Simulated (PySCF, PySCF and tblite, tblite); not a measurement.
# C₁₃H₉FS₃: conformers and averaged spectra

Which conformers does C₁₃H₉FS₃ (`Cc1cc(-c2sccc2F)sc1-c1cccs1`) populate, and what do their averaged NMR parameters look like?

Programs: PySCF 2.14.0 with density-fitted response routines of our own, and tblite 0.8.0. All values are computed, except where a source is named. Atoms count from 0 throughout.

## 1. The starting structure

26 atoms, charge 0, multiplicity 1; geometry from: MMFF94s geometry.

Bonds of the start (Å): C0–C1 1.50, C0–H17 1.09, C0–H18 1.09, C0–H19 1.09, C11–C12 1.45, C12–C13 1.38, C12–S16 1.72, C13–C14 1.42, C13–H23 1.08, C14–C15 1.38, C14–H24 1.08, C15–H25 1.07, C15–S16 1.71, C1–C11 1.39, C1–C2 1.42, C2–C3 1.38, C2–H20 1.08, C3–C4 1.45, C3–S10 1.71, C4–C8 1.37, C4–S5 1.73, C6–C7 1.38, C6–H21 1.08, C7–C8 1.41 and more.

## 2. GFN2-xTB relaxation, conformer 1

What the job is given:

```
{"job": {"xc": "GFN2-xTB", "basis": "xTB", "kind": "relax"}, "charge": 0, "multiplicity": 1}
C      1.599800    -1.328300    -2.209000
C      0.667400    -0.741600    -1.190500
C     -0.749600    -0.866600    -1.251800
C     -1.426600    -0.226800    -0.228400
C     -2.854700    -0.167900     0.011400
S     -3.930400    -1.347100    -0.660800
C     -5.302700    -0.599900     0.027600
C     -4.968800     0.528000     0.753500
C     -3.574400     0.757000     0.725600
F     -3.043300     1.816000     1.354800
S     -0.308700     0.494100     0.847200
C      1.047900    -0.035700    -0.051800
C      2.376300     0.295100     0.410900
C      2.878800     1.547800     0.705600
C      4.228900     1.521300     1.144900
C      4.728600     0.231400     1.174000
S      3.568800    -0.914500     0.664100
H      2.020500    -2.270500    -1.848100
H      1.053300    -1.533200    -3.133000
H      2.407800    -0.629600    -2.442600
H     -1.270400    -1.379400    -2.053200
H     -6.286900    -1.024900    -0.123900
H     -5.689000     1.153700     1.276100
H      2.282300     2.449200     0.621400
H      4.810800     2.387700     1.432900
H      5.713100    -0.092500     1.455500
```

Launch:

```bash
> OMP_NUM_THREADS=1 python ens_run.py task.json out
```

This one command runs the whole study; its stages follow in the order run.

Standard output:

```text
step      E/eV     max force
  0   -1275.23124    1.204
  1   -1275.31236    0.497
  2   -1275.32998    0.242
  3   -1275.33769    0.198
  4   -1275.34724    0.161
  5   -1275.35142    0.186
  6   -1275.35658    0.171
  7   -1275.36006    0.120
  8   -1275.36323    0.101
  9   -1275.36568    0.120
 10   -1275.36778    0.110
 11   -1275.36955    0.103
 12   -1275.37119    0.090
 13   -1275.37278    0.093
 14   -1275.37431    0.074
 15   -1275.37577    0.102
 16   -1275.37727    0.105
 17   -1275.37903    0.087
 18   -1275.38122    0.115
 19   -1275.38403    0.122
 20   -1275.38766    0.139
 21   -1275.39246    0.139
 22   -1275.39887    0.156
 23   -1275.40586    0.151
 24   -1275.41106    0.144
 25   -1275.41487    0.120
 26   -1275.41796    0.087
 27   -1275.42047    0.101
 28   -1275.42339    0.114
 29   -1275.42670    0.126
 30   -1275.43015    0.110
 31   -1275.43356    0.124
 32   -1275.43704    0.131
 33   -1275.44033    0.113
 34   -1275.44375    0.098
 35   -1275.44609    0.104
 36   -1275.44877    0.119
 37   -1275.45165    0.104
 38   -1275.45405    0.088
 39   -1275.45570    0.089
 40   -1275.45712    0.088
 41   -1275.45884    0.096
 42   -1275.46104    0.120
 43   -1275.46341    0.104
 44   -1275.46551    0.126
 45   -1275.46787    0.105
 46   -1275.47048    0.092
 47   -1275.47394    0.098
 48   -1275.47570    0.077
 49   -1275.47744    0.090
 50   -1275.47895    0.090
 51   -1275.48095    0.088
 52   -1275.48297    0.083
 53   -1275.48471    0.091
 54   -1275.48614    0.093
 55   -1275.48772    0.085
 56   -1275.48984    0.087
 57   -1275.49224    0.073
 58   -1275.49361    0.067
 59   -1275.49470    0.071
 60   -1275.49562    0.073
 61   -1275.49657    0.075
 62   -1275.49751    0.060
 63   -1275.49843    0.080
 64   -1275.49932    0.085
 65   -1275.50005    0.065
 66   -1275.50068    0.052
 67   -1275.50122    0.049
 68   -1275.50194    0.067
 69   -1275.50288    0.076
 70   -1275.50455    0.078
 71   -1275.50664    0.097
 72   -1275.50882    0.112
 73   -1275.51047    0.098
 74   -1275.51102    0.158
 75   -1275.51280    0.079
 76   -1275.51382    0.054
 77   -1275.51515    0.055
 78   -1275.51601    0.063
 79   -1275.51736    0.070
 80   -1275.51884    0.077
 81   -1275.52026    0.067
 82   -1275.52127    0.059
 83   -1275.52183    0.080
 84   -1275.52242    0.080
 85   -1275.52313    0.046
 86   -1275.52387    0.066
 87   -1275.52456    0.077
 88   -1275.52520    0.060
 89   -1275.52575    0.056
 90   -1275.52620    0.039
 91   -1275.52620    0.039
 92   -1275.52636    0.034
 93   -1275.52682    0.033
 94   -1275.52702    0.035
 95   -1275.52728    0.030
 96   -1275.52748    0.029
 97   -1275.52777    0.036
 98   -1275.52808    0.046
 99   -1275.52841    0.041
100   -1275.52870    0.032
101   -1275.52899    0.042
102   -1275.52934    0.043
103   -1275.52973    0.043
104   -1275.53006    0.036
105   -1275.53031    0.032
106   -1275.53052    0.033
107   -1275.53076    0.030
108   -1275.53101    0.034
109   -1275.53123    0.028
110   -1275.53140    0.024
111   -1275.53152    0.021
112   -1275.53161    0.017
113   -1275.53167    0.019
114   -1275.53174    0.018
115   -1275.53180    0.017
116   -1275.53188    0.017
117   -1275.53196    0.017
118   -1275.53205    0.019
119   -1275.53213    0.018
120   -1275.53221    0.016
121   -1275.53228    0.018
122   -1275.53235    0.018
123   -1275.53242    0.016
124   -1275.53249    0.017
125   -1275.53256    0.018
126   -1275.53262    0.024
127   -1275.53268    0.022
128   -1275.53274    0.016
129   -1275.53280    0.015
130   -1275.53285    0.020
131   -1275.53290    0.021
132   -1275.53294    0.017
133   -1275.53298    0.014
134   -1275.53300    0.013
135   -1275.53302    0.013
136   -1275.53304    0.012
137   -1275.53307    0.012
138   -1275.53310    0.013
139   -1275.53314    0.013
140   -1275.53317    0.015
141   -1275.53321    0.014
142   -1275.53324    0.010
143   -1275.53326    0.009
144   -1275.53328    0.010
145   -1275.53330    0.011
146   -1275.53333    0.011
147   -1275.53335    0.012
148   -1275.53337    0.011
149   -1275.53339    0.008
150   -1275.53340    0.009
151   -1275.53342    0.011
152   -1275.53343    0.010
153   -1275.53345    0.008
154   -1275.53346    0.006
155   -1275.53347    0.008
156   -1275.53348    0.010
157   -1275.53350    0.011
158   -1275.53352    0.011
159   -1275.53354    0.011
160   -1275.53356    0.011
161   -1275.53358    0.011
162   -1275.53359    0.009
163   -1275.53361    0.008
164   -1275.53363    0.009
165   -1275.53364    0.008
166   -1275.53365    0.009
167   -1275.53367    0.008
168   -1275.53368    0.009
169   -1275.53368    0.009
170   -1275.53369    0.008
171   -1275.53371    0.009
172   -1275.53372    0.008
173   -1275.53374    0.008
174   -1275.53375    0.007
175   -1275.53377    0.008
176   -1275.53378    0.009
177   -1275.53380    0.010
178   -1275.53382    0.010
179   -1275.53384    0.009
180   -1275.53386    0.012
181   -1275.53387    0.012
182   -1275.53388    0.008
183   -1275.53389    0.006
184   -1275.53390    0.008
185   -1275.53391    0.011
186   -1275.53392    0.010
187   -1275.53394    0.006
188   -1275.53395    0.005
189   -1275.53395    0.006
190   -1275.53396    0.007
191   -1275.53397    0.006
192   -1275.53397    0.003
```

Run time: 12 s. Hardware: 1 thread of Intel Xeon Platinum 8259CL at 2.50GHz, shared host.

Gain 0.303 eV; displacement 0.61 Å root mean square.

## 3. GFN2-xTB relaxation, conformer 2

What the job is given:

```
{"job": {"xc": "GFN2-xTB", "basis": "xTB", "kind": "relax"}, "charge": 0, "multiplicity": 1}
C      1.512700    -1.117000    -2.010000
C      0.640600    -0.431200    -1.000100
C     -0.770200    -0.308000    -1.126000
C     -1.392700     0.340400    -0.074300
C     -2.807100     0.612700     0.087400
S     -3.541700     1.025800     1.585500
C     -5.093300     1.167900     0.890300
C     -5.074000     0.908000    -0.451700
C     -3.769400     0.587500    -0.902400
F     -3.528600     0.303200    -2.186400
S     -0.225400     0.775400     1.103200
C      1.076600     0.134600     0.196500
C      2.420300     0.238400     0.716700
C      2.885800    -0.182800     1.940200
C      4.266800     0.090000     2.134800
C      4.826600     0.702200     1.050800
S      3.685800     0.966100    -0.200900
H      0.902100    -1.762000    -2.661800
H      2.007100    -0.369900    -2.631600
H      2.263800    -1.745500    -1.525200
H     -1.328700    -0.674700    -1.982500
H     -5.942800     1.433400     1.512300
H     -5.951100     0.943000    -1.075800
H      2.242100    -0.668500     2.679500
H      4.828200    -0.164000     3.030900
H      5.845300     1.016400     0.913900
```

Standard output:

```text
step      E/eV     max force
  0   -1275.26298    1.099
  1   -1275.33075    0.357
  2   -1275.34471    0.223
  3   -1275.35115    0.197
  4   -1275.35928    0.147
  5   -1275.36326    0.170
  6   -1275.36702    0.152
  7   -1275.37011    0.110
  8   -1275.37287    0.089
  9   -1275.37472    0.101
 10   -1275.37601    0.087
 11   -1275.37708    0.068
 12   -1275.37822    0.078
 13   -1275.37949    0.090
 14   -1275.38076    0.092
 15   -1275.38196    0.071
 16   -1275.38315    0.080
 17   -1275.38453    0.083
 18   -1275.38629    0.131
 19   -1275.38862    0.149
 20   -1275.39163    0.166
 21   -1275.39528    0.142
 22   -1275.39933    0.148
 23   -1275.40316    0.146
 24   -1275.40643    0.144
 25   -1275.40942    0.128
 26   -1275.41223    0.094
 27   -1275.41433    0.104
 28   -1275.41632    0.114
 29   -1275.41884    0.138
 30   -1275.42193    0.112
 31   -1275.42518    0.108
 32   -1275.42817    0.106
 33   -1275.43037    0.112
 34   -1275.43298    0.115
 35   -1275.43626    0.107
 36   -1275.43910    0.100
 37   -1275.44114    0.103
 38   -1275.44306    0.092
 39   -1275.44506    0.094
 40   -1275.44732    0.109
 41   -1275.44969    0.123
 42   -1275.45207    0.115
 43   -1275.45384    0.127
 44   -1275.45621    0.145
 45   -1275.45853    0.127
 46   -1275.46293    0.128
 47   -1275.46536    0.131
 48   -1275.46956    0.128
 49   -1275.47265    0.123
 50   -1275.47536    0.094
 51   -1275.47707    0.147
 52   -1275.47898    0.098
 53   -1275.48083    0.082
 54   -1275.48229    0.078
 55   -1275.48360    0.080
 56   -1275.48493    0.069
 57   -1275.48608    0.059
 58   -1275.48725    0.058
 59   -1275.48845    0.065
 60   -1275.48963    0.064
 61   -1275.49066    0.058
 62   -1275.49154    0.062
 63   -1275.49230    0.048
 64   -1275.49292    0.047
 65   -1275.49340    0.043
 66   -1275.49380    0.061
 67   -1275.49424    0.049
 68   -1275.49489    0.050
 69   -1275.49562    0.055
 70   -1275.49653    0.075
 71   -1275.49784    0.097
 72   -1275.49954    0.090
 73   -1275.50124    0.089
 74   -1275.50260    0.079
 75   -1275.50229    0.185
 76   -1275.50449    0.076
 77   -1275.50539    0.057
 78   -1275.50807    0.065
 79   -1275.50892    0.082
 80   -1275.50986    0.083
 81   -1275.51132    0.077
 82   -1275.51254    0.064
 83   -1275.51367    0.106
 84   -1275.51420    0.097
 85   -1275.51520    0.066
 86   -1275.51603    0.055
 87   -1275.51675    0.083
 88   -1275.51731    0.056
 89   -1275.51795    0.049
 90   -1275.51866    0.051
 91   -1275.51919    0.044
 92   -1275.51956    0.045
 93   -1275.51986    0.038
 94   -1275.51986    0.038
 95   -1275.52002    0.033
 96   -1275.52029    0.023
 97   -1275.52038    0.025
 98   -1275.52064    0.025
 99   -1275.52080    0.026
100   -1275.52099    0.026
101   -1275.52118    0.029
102   -1275.52141    0.039
103   -1275.52165    0.052
104   -1275.52188    0.044
105   -1275.52209    0.031
106   -1275.52231    0.033
107   -1275.52255    0.050
108   -1275.52280    0.060
109   -1275.52307    0.047
110   -1275.52335    0.040
111   -1275.52367    0.040
112   -1275.52397    0.051
113   -1275.52420    0.044
114   -1275.52436    0.022
115   -1275.52451    0.024
116   -1275.52464    0.024
117   -1275.52474    0.019
118   -1275.52480    0.015
119   -1275.52485    0.013
120   -1275.52490    0.021
121   -1275.52495    0.020
122   -1275.52499    0.011
123   -1275.52503    0.013
124   -1275.52505    0.013
125   -1275.52508    0.011
126   -1275.52510    0.012
127   -1275.52513    0.011
128   -1275.52515    0.011
129   -1275.52517    0.011
130   -1275.52519    0.009
131   -1275.52521    0.011
132   -1275.52524    0.013
133   -1275.52527    0.014
134   -1275.52530    0.012
135   -1275.52532    0.009
136   -1275.52534    0.010
137   -1275.52536    0.010
138   -1275.52538    0.008
139   -1275.52539    0.007
140   -1275.52540    0.007
141   -1275.52541    0.007
142   -1275.52542    0.006
143   -1275.52543    0.005
144   -1275.52543    0.006
145   -1275.52544    0.006
146   -1275.52545    0.005
147   -1275.52545    0.004
148   -1275.52546    0.004
149   -1275.52546    0.006
150   -1275.52546    0.005
151   -1275.52547    0.004
152   -1275.52547    0.004
153   -1275.52547    0.004
```

It took 9.7 s on 1 thread of Intel Xeon Platinum 8259CL at 2.50GHz, shared host.

Gain 0.262 eV; displacement 0.60 Å root mean square.

## 4. GFN2-xTB relaxation, conformer 3

What the job is given:

```
{"job": {"xc": "GFN2-xTB", "basis": "xTB", "kind": "relax"}, "charge": 0, "multiplicity": 1}
C     -1.264600    -2.352900     0.937800
C     -0.487400    -1.169700     0.453200
C      0.954100    -1.078100     0.599200
C      1.473300     0.099300     0.064400
C      2.859600     0.502800     0.056700
S      4.003100    -0.132600     1.169000
C      5.286800     0.805500     0.519200
C      4.874900     1.589500    -0.524000
C      3.493300     1.401700    -0.786000
F      2.869100     2.062000    -1.777200
S      0.223300     1.068800    -0.575200
C     -1.003100    -0.055100    -0.164200
C     -2.388100     0.233200    -0.444400
C     -3.421200     0.280700     0.449100
C     -4.678900     0.581600    -0.166700
C     -4.551300     0.732700    -1.517800
S     -2.931600     0.532200    -2.048400
H     -0.620000    -3.201200     1.174500
H     -1.831800    -2.089200     1.850300
H     -1.974800    -2.680900     0.177600
H      1.547800    -1.841100     1.058800
H      6.279100     0.733100     0.944700
H      5.522700     2.257000    -1.071800
H     -3.303500     0.118700     1.515300
H     -5.616800     0.668200     0.360800
H     -5.335200     0.956300    -2.241400
```

Standard output:

```text
step      E/eV     max force
  0   -1275.17709    1.689
  1   -1275.27850    0.737
  2   -1275.29547    0.175
  3   -1275.30123    0.143
  4   -1275.30585    0.139
  5   -1275.31113    0.173
  6   -1275.31502    0.142
  7   -1275.31799    0.093
  8   -1275.32010    0.088
  9   -1275.32197    0.097
 10   -1275.32353    0.101
 11   -1275.32476    0.080
 12   -1275.32577    0.066
 13   -1275.32677    0.070
 14   -1275.32784    0.099
 15   -1275.32893    0.102
 16   -1275.32999    0.083
 17   -1275.33106    0.080
 18   -1275.33224    0.085
 19   -1275.33372    0.103
 20   -1275.33579    0.120
 21   -1275.33867    0.134
 22   -1275.34255    0.128
 23   -1275.34742    0.140
 24   -1275.35257    0.148
 25   -1275.35664    0.121
 26   -1275.35980    0.120
 27   -1275.36275    0.099
 28   -1275.36572    0.106
 29   -1275.36855    0.147
 30   -1275.37168    0.134
 31   -1275.37494    0.124
 32   -1275.37812    0.094
 33   -1275.38092    0.097
 34   -1275.38337    0.093
 35   -1275.38536    0.106
 36   -1275.38743    0.129
 37   -1275.38946    0.094
 38   -1275.39143    0.088
 39   -1275.39283    0.080
 40   -1275.39396    0.065
 41   -1275.39505    0.074
 42   -1275.39641    0.080
 43   -1275.39782    0.077
 44   -1275.39900    0.074
 45   -1275.40008    0.081
 46   -1275.40143    0.085
 47   -1275.40314    0.095
 48   -1275.40485    0.086
 49   -1275.40611    0.066
 50   -1275.40700    0.059
 51   -1275.40779    0.059
 52   -1275.40864    0.061
 53   -1275.40934    0.051
 54   -1275.40985    0.049
 55   -1275.41047    0.053
 56   -1275.41125    0.053
 57   -1275.41208    0.056
 58   -1275.41286    0.060
 59   -1275.41362    0.065
 60   -1275.41444    0.066
 61   -1275.41532    0.063
 62   -1275.41613    0.052
 63   -1275.41676    0.060
 64   -1275.41725    0.051
 65   -1275.41764    0.041
 66   -1275.41795    0.031
 67   -1275.41795    0.031
 68   -1275.41807    0.029
 69   -1275.41830    0.024
 70   -1275.41841    0.024
 71   -1275.41864    0.031
 72   -1275.41883    0.033
 73   -1275.41902    0.033
 74   -1275.41920    0.030
 75   -1275.41938    0.031
 76   -1275.41954    0.026
 77   -1275.41970    0.024
 78   -1275.41989    0.029
 79   -1275.42012    0.034
 80   -1275.42038    0.034
 81   -1275.42065    0.035
 82   -1275.42092    0.035
 83   -1275.42124    0.041
 84   -1275.42162    0.048
 85   -1275.42205    0.052
 86   -1275.42251    0.043
 87   -1275.42296    0.043
 88   -1275.42341    0.039
 89   -1275.42382    0.037
 90   -1275.42414    0.036
 91   -1275.42437    0.030
 92   -1275.42455    0.028
 93   -1275.42475    0.028
 94   -1275.42495    0.034
 95   -1275.42512    0.027
 96   -1275.42524    0.021
 97   -1275.42534    0.021
 98   -1275.42544    0.023
 99   -1275.42552    0.020
100   -1275.42561    0.019
101   -1275.42570    0.025
102   -1275.42583    0.029
103   -1275.42600    0.031
104   -1275.42618    0.026
105   -1275.42634    0.022
106   -1275.42647    0.025
107   -1275.42662    0.028
108   -1275.42684    0.037
109   -1275.42712    0.044
110   -1275.42741    0.037
111   -1275.42765    0.037
112   -1275.42787    0.032
113   -1275.42807    0.027
114   -1275.42824    0.028
115   -1275.42837    0.024
116   -1275.42847    0.020
117   -1275.42856    0.017
118   -1275.42866    0.023
119   -1275.42876    0.022
120   -1275.42884    0.021
121   -1275.42890    0.017
122   -1275.42897    0.020
123   -1275.42905    0.022
124   -1275.42912    0.021
125   -1275.42919    0.023
126   -1275.42928    0.021
127   -1275.42939    0.027
128   -1275.42950    0.031
129   -1275.42962    0.025
130   -1275.42973    0.020
131   -1275.42987    0.024
132   -1275.43002    0.031
133   -1275.43015    0.028
134   -1275.43026    0.020
135   -1275.43034    0.020
136   -1275.43042    0.024
137   -1275.43049    0.025
138   -1275.43058    0.020
139   -1275.43062    0.013
140   -1275.43065    0.012
141   -1275.43068    0.011
142   -1275.43070    0.010
143   -1275.43072    0.008
144   -1275.43074    0.007
145   -1275.43075    0.007
146   -1275.43077    0.007
147   -1275.43078    0.008
148   -1275.43079    0.007
149   -1275.43081    0.008
150   -1275.43082    0.008
151   -1275.43083    0.008
152   -1275.43084    0.008
153   -1275.43085    0.007
154   -1275.43086    0.006
155   -1275.43087    0.006
156   -1275.43088    0.005
157   -1275.43089    0.006
158   -1275.43089    0.006
159   -1275.43090    0.006
160   -1275.43091    0.009
161   -1275.43092    0.009
162   -1275.43093    0.007
163   -1275.43094    0.008
164   -1275.43096    0.007
165   -1275.43098    0.008
166   -1275.43099    0.008
167   -1275.43101    0.006
168   -1275.43101    0.005
169   -1275.43102    0.005
170   -1275.43103    0.006
171   -1275.43103    0.005
172   -1275.43104    0.003
```

Wall time 12 s (1 thread of Intel Xeon Platinum 8259CL at 2.50GHz, shared host).

Relaxing gained 0.254 eV and moved the atoms by 0.45 Å on average (rms).

(Part 1 of 4 ends here.)
